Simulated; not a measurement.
# Alloy of SrTiO3 and CaTiO3 (4 of 8 Sr sites exchanged), 40 atoms

Wanted: the relaxed alloy cell and its gap (PBEsol and HSE06).

All numbers are computed with an electronic-structure code (PAW, plane waves).

### 1 The system as built

40 atoms (4 Sr, 4 Ca, 8 Ti, 24 O); a = 7.733 Å, b = 7.733 Å, c = 7.733 Å, α = 90.00°, β = 90.00°, γ = 90.00°. All atoms were shaken off their sites by about 0.02 Å along each axis.

Plan of the steps: (2) PBEsol cell relaxation at the single k point (¼, ¼, ¼), on 1 × NVIDIA H100 80GB HBM3 with 2 threads of AMD EPYC 7R13; (3) HSE06 single point at the Γ point alone, on 1 × NVIDIA H100 80GB HBM3 with 2 threads of AMD EPYC 7R13.

### 2 PBEsol relaxation of the cell and the positions

The input, in.yaml:

```yaml
crystal:
  lattice:
    - [7.732717, 0.000000, 0.000000]
    - [0.000000, 7.732717, 0.000000]
    - [0.000000, 0.000000, 7.732717]
  atoms:
    - { symbol: Sr, position: [0.998736, 0.002647, 0.004619] }
    - { symbol: Sr, position: [0.002129, 0.002592, 0.502279] }
    - { symbol: Sr, position: [0.496450, 0.001897, 0.003536] }
    - { symbol: Sr, position: [0.500117, 0.501707, 0.001639] }
    - { symbol: Ca, position: [0.998697, 0.499815, 0.001181] }
    - { symbol: Ca, position: [0.004015, 0.499501, 0.504120] }
    - { symbol: Ca, position: [0.505095, 0.995930, 0.499177] }
    - { symbol: Ca, position: [0.502080, 0.499289, 0.501053] }
    - { symbol: Ti, position: [0.249585, 0.251421, 0.249329] }
    - { symbol: Ti, position: [0.253626, 0.247846, 0.746842] }
    - { symbol: Ti, position: [0.251222, 0.751690, 0.247896] }
    - { symbol: Ti, position: [0.254556, 0.748612, 0.749467] }
    - { symbol: Ti, position: [0.752881, 0.250482, 0.249180] }
    - { symbol: Ti, position: [0.749819, 0.250078, 0.747924] }
    - { symbol: Ti, position: [0.748639, 0.745650, 0.257529] }
    - { symbol: Ti, position: [0.746921, 0.753307, 0.751452] }
    - { symbol: O, position: [0.252335, 0.253143, 0.999668] }
    - { symbol: O, position: [0.249607, 0.250113, 0.499260] }
    - { symbol: O, position: [0.249988, 0.747588, 0.994990] }
    - { symbol: O, position: [0.245727, 0.751675, 0.499703] }
    - { symbol: O, position: [0.750434, 0.254994, 0.997661] }
    - { symbol: O, position: [0.750651, 0.246691, 0.498599] }
    - { symbol: O, position: [0.748470, 0.753684, 0.998299] }
    - { symbol: O, position: [0.749435, 0.748501, 0.500956] }
    - { symbol: O, position: [0.998468, 0.254252, 0.256021] }
    - { symbol: O, position: [0.001717, 0.253606, 0.751066] }
    - { symbol: O, position: [0.995818, 0.751101, 0.254056] }
    - { symbol: O, position: [0.997979, 0.751606, 0.746533] }
    - { symbol: O, position: [0.498991, 0.252624, 0.250077] }
    - { symbol: O, position: [0.502444, 0.251646, 0.748922] }
    - { symbol: O, position: [0.504334, 0.753046, 0.248491] }
    - { symbol: O, position: [0.499402, 0.748981, 0.751819] }
    - { symbol: O, position: [0.249585, 0.000687, 0.250462] }
    - { symbol: O, position: [0.251474, 0.997669, 0.750148] }
    - { symbol: O, position: [0.253986, 0.500739, 0.250044] }
    - { symbol: O, position: [0.248941, 0.501839, 0.750159] }
    - { symbol: O, position: [0.755075, 0.997667, 0.255104] }
    - { symbol: O, position: [0.753845, 0.995263, 0.747104] }
    - { symbol: O, position: [0.747408, 0.498004, 0.250335] }
    - { symbol: O, position: [0.750665, 0.499112, 0.746806] }
  symmetry: { detect: false }
kpoints:
  mp_grid: { grid: [1, 1, 1], shift: [0.25, 0.25, 0.25] }
hamiltonian:
  xc: pbesol
scf:
  occupations: { method: fermi_dirac, width: 0.01 }
relax:
  f_tol: 0.03
  max_steps: 80
  escape_saddle: false
  adjacent_minimum: "off"
  cell: { fix: [shape] }
output:
  forces: true
  eigenvalues: true
  populations: true
```

Started as:

```console
> dft run in.yaml --threads 2 --pin off --max-ram 30400MiB --runs-dir r --events-out ev --progress --plain --backend cuda --devices 0, --max-vram 18GiB
```

Standard output:

```text
Pseudopotentials: kind: paw
Functional definition: PBEsol
  exchange = pbesol_x
  correlation = pbesol_c
Crystal: 40 atoms, lattice volume = 462.377 Å³
Basis set: ecut = 420 eV, 9045 PW (Γ), exchange–correlation on 108×108×108 points (8 copies of the dense FFT grid, shifted against one another)
Bands: 200, of which v1, the nominal top of the filled ones, is band 160 counted from 1 (159 counted from 0)
Symmetry: 1 space group operations
k-points: 1
Non-local potential: Sr, projectors of the file, l = 0: 3, l = 1: 2, l = 2: 2
Non-local potential: Ca, projectors of the file, l = 0: 3, l = 1: 2, l = 2: 2
Non-local potential: Ti, projectors of the file, l = 0: 3, l = 1: 2, l = 2: 3, l = 3: 1
Non-local potential: O, projectors of the file, l = 0: 2, l = 1: 2, l = 2: 1
PAW form: soft (Blöchl's): semilocal exchange-correlation on the pseudo side does not see the compensation charge
PAW frozen core: Sr, regenerated for the run's functional, and the local potential with it (the file was generated under x = pbe(κ = 0.804, μ = 0.2195149727645171), c = pbe(β = 0.06672455060314922))
PAW frozen core: Ca, regenerated for the run's functional, and the local potential with it (the file was generated under x = pbe(κ = 0.804, μ = 0.2195149727645171), c = pbe(β = 0.06672455060314922))
PAW frozen core: Ti, regenerated for the run's functional, and the local potential with it (the file was generated under x = pbe(κ = 0.804, μ = 0.2195149727645171), c = pbe(β = 0.06672455060314922))
PAW frozen core: O, regenerated for the run's functional, and the local potential with it (the file was generated under x = pbe(κ = 0.804, μ = 0.2195149727645171), c = pbe(β = 0.06672455060314922))
PAW one-centre angular grid: Sr, 110 points (default); XC on 64 Gauss nodes
PAW one-centre angular grid: Ca, 110 points (default); XC on 64 Gauss nodes
PAW one-centre angular grid: Ti, 590 points (default); XC on 64 Gauss nodes
PAW one-centre angular grid: O, 110 points (default); XC on 64 Gauss nodes
Initial density: superposition of atomic densities (neutral atoms: chi_scale 0, normalization atom), corrected by the library's trained network
Initial wavefunctions: pseudopotential atomic-orbital guess
Functional: x = pbesol(κ = 0.804, μ = 0.12345679012345678), c = pbesol(β = 0.046)
SCF iter   1: F=—  HF=-54462.605706 eV  |F-HF|=—  |Δ(HF+E_count)|=         —  Δρ=1.76e-2  dr2=1.22e0  ethr=1.77e-3  ⟨swp⟩=8.0  Hψ=915  notcnv=0  defer=8
preconditioner: auto → Resta (q_TF=auto, 2.566 Å⁻¹)  ε∞=5.5  [insulator: Δε(μ)=2.397 eV  Ē_g=12.656 eV  σ=0.010 eV  W_gap=1.00  n_scr=122 (ndim 8)  ℏωp=26.8 eV  f_vac=0.000  D(μ)=0.00/eV (n_scr^D=0)  ε∞_Penn≈5.5]
SCF iter   2: F=—  HF=-54462.351702 eV  |F-HF|=—  |Δ(HF+E_count)|=   2.54e-1  Δρ=4.27e-3  dr2=9.22e-2  ethr=3.81e-4  ⟨swp⟩=2.0  Hψ=308  notcnv=0  defer=34
SCF iter   3: F=—  HF=-54462.337491 eV  |F-HF|=—  |Δ(HF+E_count)|=   1.42e-2  Δρ=1.31e-3  dr2=7.79e-3  ethr=2.88e-5  ⟨swp⟩=2.0  Hψ=244  notcnv=0  defer=34
SCF iter   4: F=—  HF=-54462.337509 eV  |F-HF|=—  |Δ(HF+E_count)|=   1.81e-5  Δρ=1.70e-4  dr2=8.65e-5  ethr=2.43e-6  ⟨swp⟩=2.0  Hψ=244  notcnv=0  defer=34
SCF iter   5: F=—  HF=-54462.335651 eV  |F-HF|=—  |Δ(HF+E_count)|=   1.86e-3  Δρ=3.87e-5  dr2=6.38e-6  ethr=2.70e-8  ⟨swp⟩=2.0  Hψ=314  notcnv=0  defer=34
SCF iter   6: F=—  HF=-54462.335655 eV  |F-HF|=—  |Δ(HF+E_count)|=   3.14e-6  Δρ=1.37e-5  dr2=8.91e-7  ethr=2.00e-9  ⟨swp⟩=2.0  Hψ=274  notcnv=0  defer=34
SCF iter   7: F=-54462.335655 eV  HF=-54462.335655 eV  |F-HF|=3.74e-8  |Δ(HF+E_count)|=   1.56e-7  Δρ=4.54e-6  dr2=9.42e-8  ethr=3.13e-11  ⟨swp⟩=15.0  Hψ=1232  notcnv=0
SCF 1 converged in 7 iterations: F = -54462.335655 eV  dr2 = 9.42e-8
relax step   1: F+E_penalty+E_count = -54462.33565466 eV  Δ(F+E_penalty+E_count) = +0.000e0 eV  max|allowed force component| = 1.133e0 eV/Å  Δτ_max = 0.0000 Å  P = +0.218 GPa  Ω = 462.377 Å³  fix = [alpha, beta, gamma, b/a, c/a]  reactions: b/a -0.043, c/a -0.036 GPa; alpha +0.686, beta +0.651, gamma +0.726 GPa/rad  (7 SCF iters, dr2 threshold 1.00e-7 eV, accepted)
[... from here on, the SCF cycles and remarks between the steps are left out ...]
relax step   2: F+E_penalty+E_count = -54462.48148484 eV  Δ(F+E_penalty+E_count) = -1.458e-1 eV  max|allowed force component| = 6.043e-1 eV/Å  Δτ_max = 0.1551 Å  P = +0.044 GPa  Ω = 462.593 Å³  energy of the carried Pulay correction = -8.861e-4 eV  fix = [alpha, beta, gamma, b/a, c/a]  reactions: b/a -0.041, c/a +0.019 GPa; alpha +0.607, beta +0.638, gamma +0.657 GPa/rad  (7 SCF iters, dr2 thresho [...]
relax step   3: F+E_penalty+E_count = -54462.71556012 eV  Δ(F+E_penalty+E_count) = -2.341e-1 eV  max|allowed force component| = 3.910e-1 eV/Å  Δτ_max = 0.2000 Å  P = +0.162 GPa  Ω = 461.597 Å³  energy of the carried Pulay correction = +3.210e-3 eV  fix = [alpha, beta, gamma, b/a, c/a]  reactions: b/a -0.268, c/a +0.192 GPa; alpha +0.659, beta +0.617, gamma +0.625 GPa/rad  (7 SCF iters, dr2 thresho [...]
relax step   4: F+E_penalty+E_count = -54463.07156606 eV  Δ(F+E_penalty+E_count) = -3.560e-1 eV  max|allowed force component| = 4.025e-1 eV/Å  Δτ_max = 0.2000 Å  P = -0.556 GPa  Ω = 461.420 Å³  energy of the carried Pulay correction = +3.939e-3 eV  fix = [alpha, beta, gamma, b/a, c/a]  reactions: b/a -0.731, c/a +0.782 GPa; alpha +0.653, beta +0.601, gamma +0.539 GPa/rad  (6 SCF iters, dr2 thresho [...]
relax step   5: F+E_penalty+E_count = -54463.06340879 eV  Δ(F+E_penalty+E_count) = +8.157e-3 eV  max|allowed force component| = 7.353e-1 eV/Å  Δτ_max = 0.1953 Å  P = -0.567 GPa  Ω = 459.107 Å³  energy of the carried Pulay correction = +1.349e-2 eV  fix = [alpha, beta, gamma, b/a, c/a]  (6 SCF iters, dr2 threshold 4.00e-6 eV, rejected (line search))
relax step   6: F+E_penalty+E_count = -54463.30763018 eV  Δ(F+E_penalty+E_count) = -2.361e-1 eV  max|allowed force component| = 2.367e-1 eV/Å  Δτ_max = 0.0977 Å  P = -0.244 GPa  Ω = 459.438 Å³  energy of the carried Pulay correction = +1.212e-2 eV  fix = [alpha, beta, gamma, b/a, c/a]  reactions: b/a -0.847, c/a +0.831 GPa; alpha +0.633, beta +0.546, gamma +0.540 GPa/rad  (10 SCF iters, accepted) [...]
relax step   7: F+E_penalty+E_count = -54463.50628459 eV  Δ(F+E_penalty+E_count) = -1.987e-1 eV  max|allowed force component| = 1.305e-1 eV/Å  Δτ_max = 0.1000 Å  P = -0.063 GPa  Ω = 457.819 Å³  energy of the carried Pulay correction = +1.883e-2 eV  fix = [alpha, beta, gamma, b/a, c/a]  reactions: b/a -0.746, c/a +0.524 GPa; alpha +0.580, beta +0.497, gamma +0.534 GPa/rad  (6 SCF iters, dr2 thresho [...]
relax step   8: F+E_penalty+E_count = -54463.60345713 eV  Δ(F+E_penalty+E_count) = -9.717e-2 eV  max|allowed force component| = 1.287e-1 eV/Å  Δτ_max = 0.1500 Å  P = +0.213 GPa  Ω = 457.319 Å³  energy of the carried Pulay correction = +2.091e-2 eV  fix = [alpha, beta, gamma, b/a, c/a]  reactions: b/a -0.097, c/a +0.215 GPa; alpha +0.342, beta +0.448, gamma +0.508 GPa/rad  (7 SCF iters, dr2 thresho [...]
relax step   9: F+E_penalty+E_count = -54463.64902588 eV  Δ(F+E_penalty+E_count) = -4.557e-2 eV  max|allowed force component| = 1.819e-1 eV/Å  Δτ_max = 0.1761 Å  P = +0.289 GPa  Ω = 459.702 Å³  energy of the carried Pulay correction = +1.103e-2 eV  fix = [alpha, beta, gamma, b/a, c/a]  reactions: b/a -0.383, c/a +0.656 GPa; alpha +0.189, beta +0.205, gamma +0.342 GPa/rad  (7 SCF iters, dr2 thresho [...]
relax step  10: F+E_penalty+E_count = -54463.63564600 eV  Δ(F+E_penalty+E_count) = +1.338e-2 eV  max|allowed force component| = 2.476e-1 eV/Å  Δτ_max = 0.0665 Å  P = -0.663 GPa  Ω = 462.027 Å³  energy of the carried Pulay correction = +1.441e-3 eV  fix = [alpha, beta, gamma, b/a, c/a]  (6 SCF iters, dr2 threshold 2.07e-6 eV, rejected (line search))
relax step  11: F+E_penalty+E_count = -54463.66653781 eV  Δ(F+E_penalty+E_count) = -1.751e-2 eV  max|allowed force component| = 4.300e-2 eV/Å  Δτ_max = 0.0333 Å  P = +0.043 GPa  Ω = 459.801 Å³  energy of the carried Pulay correction = +1.062e-2 eV  fix = [alpha, beta, gamma, b/a, c/a]  reactions: b/a -0.223, c/a +0.655 GPa; alpha +0.190, beta +0.267, gamma +0.376 GPa/rad  (9 SCF iters, accepted) [...]
relax step  12: F+E_penalty+E_count = -54463.66696378 eV  Δ(F+E_penalty+E_count) = -4.260e-4 eV  max|allowed force component| = 3.944e-2 eV/Å  Δτ_max = 0.0429 Å  P = +0.020 GPa  Ω = 460.194 Å³  energy of the carried Pulay correction = +8.995e-3 eV  fix = [alpha, beta, gamma, b/a, c/a]  reactions: b/a -0.148, c/a +0.626 GPa; alpha +0.170, beta +0.241, gamma +0.355 GPa/rad  (7 SCF iters, dr2 thresho [...]
relax step  13: F+E_penalty+E_count = -54463.66641370 eV  Δ(F+E_penalty+E_count) = +5.501e-4 eV  max|allowed force component| = 5.969e-2 eV/Å  Δτ_max = 0.0161 Å  P = -0.048 GPa  Ω = 459.963 Å³  energy of the carried Pulay correction = +9.950e-3 eV  fix = [alpha, beta, gamma, b/a, c/a]  (6 SCF iters, dr2 threshold 9.72e-8 eV, rejected (line search))
relax step  14: F+E_penalty+E_count = -54463.66845580 eV  Δ(F+E_penalty+E_count) = -1.492e-3 eV  max|allowed force component| = 8.322e-3 eV/Å  Δτ_max = 0.0081 Å  P = +0.004 GPa  Ω = 460.035 Å³  energy of the carried Pulay correction = +9.650e-3 eV  fix = [alpha, beta, gamma, b/a, c/a]  reactions: b/a -0.127, c/a +0.667 GPa; alpha +0.179, beta +0.262, gamma +0.380 GPa/rad  (8 SCF iters, accepted) [...]
relax step  15: F+E_penalty+E_count = -54463.66354051 eV  Δ(F+E_penalty+E_count) = +4.915e-3 eV  max|allowed force component| = 8.338e-3 eV/Å  Δτ_max = 0.0000 Å  P = -0.038 GPa  Ω = 460.035 Å³  fix = [alpha, beta, gamma, b/a, c/a]  reactions: b/a -0.127, c/a +0.669 GPa; alpha +0.177, beta +0.259, gamma +0.380 GPa/rad  stress off target by 3.76e-2 GPa on what of the cell is left free  SCF on the ba [...]
SCF converged after 8 iterations
Free energy (F): -54463.663541 eV
Harris-Foulkes:  -54463.663541 eV  (|F-HF|=0.00e0)
Internal energy: -54463.663541 eV  (E = F + TS)
E sigma→0 (E₀):  -54463.663541 eV
Fermi energy:    10.713742 eV
--- Per-component energies (eV) ---
  E_band       = -1889.920552
  E_kinetic    = 8501.013178
  E_local      = -19021.029048  (includes V_loc(G=0)·N_el)
  E_nonlocal   = 2259.673222
  E_hartree    = 6784.597638
  E_xc         = -3783.356470
  E_vxc        = -4585.317017  (∫ρ·V_xc dr)
  E_paw        = -25740.258985  (= ΣΔE_a)
  E_vpaw       = -2613.515023  (= ΣTr[D̂ρ^β])
  E_aug_tail   = 0.058864  (compensation charges beyond the density's cutoff)
  E_ewald      = -23467.336490
  E_core_change = 2.974551  (= ΣΔE_core)
  E_smearing   = -0.000000  (= −TS)
  E_closure    = -0.000000  (closes the sum)
  Σ components = -54463.663541   (vs F -54463.663541, Δ=0.00e0)
--- Forces (eV/Å), atoms counted from 1 ---
  atom   1  Sr     0.00192698     0.00027193     0.00129839
  atom   2  Sr     0.00833754    -0.00244028    -0.00008447
  atom   3  Sr    -0.00054318    -0.00134765    -0.00104300
  atom   4  Sr     0.00193112     0.00101420    -0.00105355
  atom   5  Ca     0.00299590     0.00171525     0.00206205
  atom   6  Ca     0.00143590    -0.00131263    -0.00048999
  atom   7  Ca     0.00317789    -0.00378865     0.00177507
  atom   8  Ca     0.00304234     0.00104593     0.00324594
  atom   9  Ti     0.00648133    -0.00354995    -0.00232587
  atom  10  Ti     0.00742667     0.00000382    -0.00068963
  atom  11  Ti     0.00606328     0.00151222     0.00002433
  atom  12  Ti     0.00791270     0.00073768     0.00218232
  atom  13  Ti     0.00396883    -0.00149879     0.00275093
  atom  14  Ti     0.00493167     0.00391982    -0.00038907
  atom  15  Ti    -0.00064829    -0.00276674    -0.00025267
  atom  16  Ti     0.00528921    -0.00270935    -0.00088066
  atom  17  O     -0.00289500    -0.00105146    -0.00155640
  atom  18  O     -0.00466772     0.00289723     0.00727664
  atom  19  O     -0.00081431    -0.00006760    -0.00229182
  atom  20  O     -0.00707567    -0.00341831    -0.00031030
  atom  21  O     -0.00770588     0.00047248    -0.00198390
  atom  22  O     -0.00555344    -0.00370583     0.00333874
  atom  23  O     -0.00609102    -0.00014758    -0.00145027
  atom  24  O     -0.00098535     0.00069871    -0.00197645
  atom  25  O      0.00050977    -0.00244901    -0.00065936
  atom  26  O     -0.00078066     0.00129817    -0.00178431
  atom  27  O     -0.00145416     0.00313370     0.00171266
  atom  28  O     -0.00273829    -0.00215262     0.00161732
  atom  29  O     -0.00158804     0.00072800     0.00063674
  atom  30  O     -0.00263252    -0.00209743    -0.00371531
  atom  31  O      0.00433722    -0.00204944    -0.00349170
  atom  32  O     -0.00069320     0.00634439     0.00203252
  atom  33  O     -0.00432225     0.00328376     0.00152723
  atom  34  O      0.00294398     0.00213562    -0.00368776
  atom  35  O     -0.00232649     0.00184103    -0.00020206
  atom  36  O     -0.00459079    -0.00252761     0.00038456
  atom  37  O     -0.00452116     0.00136003     0.00218858
  atom  38  O     -0.00595926     0.00347881    -0.00405446
  atom  39  O     -0.00496231     0.00129137     0.00128044
  atom  40  O      0.00083486    -0.00010925    -0.00096321
  max |Σ_I F_I| component: 6.03e-6 eV/Å
--- Stress (GPa, compression-positive) ---
       -0.579748      -0.380255      -0.259429
       -0.380255      -0.164088      -0.177183
       -0.259429      -0.177183       0.631093
  P = ⅓ Tr σ = -0.0376 GPa (-0.376 kbar)
--- Band table (eV) ---
  k-point 0: bands = [... 148 lower levels ..., "8.5536", "8.6135", "8.6230", "8.6511", "8.7013", "8.7387", "9.0057", "9.0212", "9.0834", "9.1260", "9.1531", "9.2405", "12.1870", "12.3078", "12.3525", "12.4084", "12.4291", "12.4864", "13.0335", "13.0697", "13.1048", "13.1429", "13.1959", "13.2301", ... 28 higher levels ...]
--- Relaxed structure (14 steps of the walk, 11 accepted, 1 SCFs on fresh bases) ---
  F+E_penalty+E_count = -54463.66354051 eV   max|allowed force component| = 8.338e-3 eV/Å   (the final SCF, on the basis selected at the relaxed cell)
  cell:  # Å, volume = 460.0354 Å³
    - [7.719640601793341, -1.87835993336865e-143, 1.4695010266019413e-111]
    - [-1.87835993336865e-143, 7.719640601793341, -2.233906476639384e-143]
    - [1.4695010266019413e-111, -2.233906476639384e-143, 7.719640601793341]
  atoms:
    - { symbol: Sr, position: [1.0014930666747215, 0.011507995158043368, -0.008998352272849118] }
    - { symbol: Sr, position: [0.003930542489918869, 0.0026364289084032685, 0.49470924764560664] }
[... 38 atoms left out; the next input holds them all, rounded ...]
--- Löwdin populations: 40 sites ---
  site symbol       q [e]
     0     Sr      8.2745
     1     Sr      8.2726
     2     Sr      8.2727
     3     Sr      8.2738
     4     Ca      8.2988
     5     Ca      8.2985
     6     Ca      8.2945
     7     Ca      8.2944
     8     Ti     10.8238
     9     Ti     10.8216
    10     Ti     10.8249
    11     Ti     10.8235
    12     Ti     10.8221
    13     Ti     10.8221
    14     Ti     10.8199
    15     Ti     10.8220
    16      O      6.8677
    17      O      6.8154
    18      O      6.8512
    19      O      6.8365
    20      O      6.8686
    21      O      6.8106
    22      O      6.8531
    23      O      6.8365
    24      O      6.8920
    25      O      6.8439
    26      O      6.8906
    27      O      6.8394
    28      O      6.8268
    29      O      6.8531
    30      O      6.8384
    31      O      6.8710
    32      O      6.8527
    33      O      6.8785
    34      O      6.8511
    35      O      6.8348
    36      O      6.8498
    37      O      6.8828
    38      O      6.8497
    39      O      6.8316
  spilling = 0.008483 (of n_electrons = 320.000000)
```

It took 38 s on 1 × NVIDIA H100 80GB HBM3 with 2 threads of AMD EPYC 7R13, shared host; peak host memory 1.1 GiB.

Step by step (solves on a freshly chosen basis count as rows, and their energies jump a little):

| accepted step | energy change (eV) | largest force component (eV/Å) | SCF cycles | pressure (GPa) |
| --- | --- | --- | --- | --- |
| 1 | 0.000 | 1.133 | 7 | 0.22 |
| 2 | -0.146 | 0.604 | 7 | 0.04 |
| 3 | -0.380 | 0.391 | 7 | 0.16 |
| 4 | -0.736 | 0.402 | 6 | -0.56 |
| 5 | -0.972 | 0.237 | 10 | -0.24 |
| 6 | -1.171 | 0.130 | 6 | -0.06 |
| 7 | -1.268 | 0.129 | 7 | 0.21 |
| 8 | -1.313 | 0.182 | 7 | 0.29 |
| 9 | -1.331 | 0.043 | 9 | 0.04 |
| 10 | -1.331 | 0.039 | 7 | 0.02 |
| 11 | -1.333 | 0.008 | 8 | 0.00 |
| 12 | -1.328 | 0.008 | 8 | -0.04 |

Largest shifts, less the median shift:

```csv
atom,shift (Å),dx,dy,dz
O36,0.429,-0.002,-0.028,-0.428
O23,0.428,0.256,-0.338,-0.059
O24,0.424,-0.326,0.260,-0.074
O40,0.416,-0.021,-0.008,-0.416
O19,0.402,-0.286,-0.281,-0.027
O20,0.394,0.315,0.229,-0.063
O22,0.391,-0.237,-0.308,-0.043
O18,0.381,0.197,-0.322,-0.047
```

|  | before | after | change |
| --- | --- | --- | --- |
| a (Å) | 7.733 | 7.720 | -0.17 % |
| b (Å) | 7.733 | 7.720 | -0.17 % |
| c (Å) | 7.733 | 7.720 | -0.17 % |
| volume (Å³/atom) | 11.559 | 11.501 | -0.51 % |

Bonds in the relaxed cell, counted within a distance cut:

| pair | count | mean (Å) | spread (Å) | least | most |
| --- | --- | --- | --- | --- | --- |
| Ca–O | 31 | 2.511 | 0.133 | 2.335 | 2.810 |
| O–Sr | 46 | 2.735 | 0.180 | 2.432 | 3.122 |
| O–Ti | 48 | 1.961 | 0.083 | 1.838 | 2.117 |

At the single k point (¼, ¼, ¼) the filled levels end at 9.241 eV and the empty ones begin at 12.187 eV, a spacing of 2.95 eV.

[end of part 1 of 2]
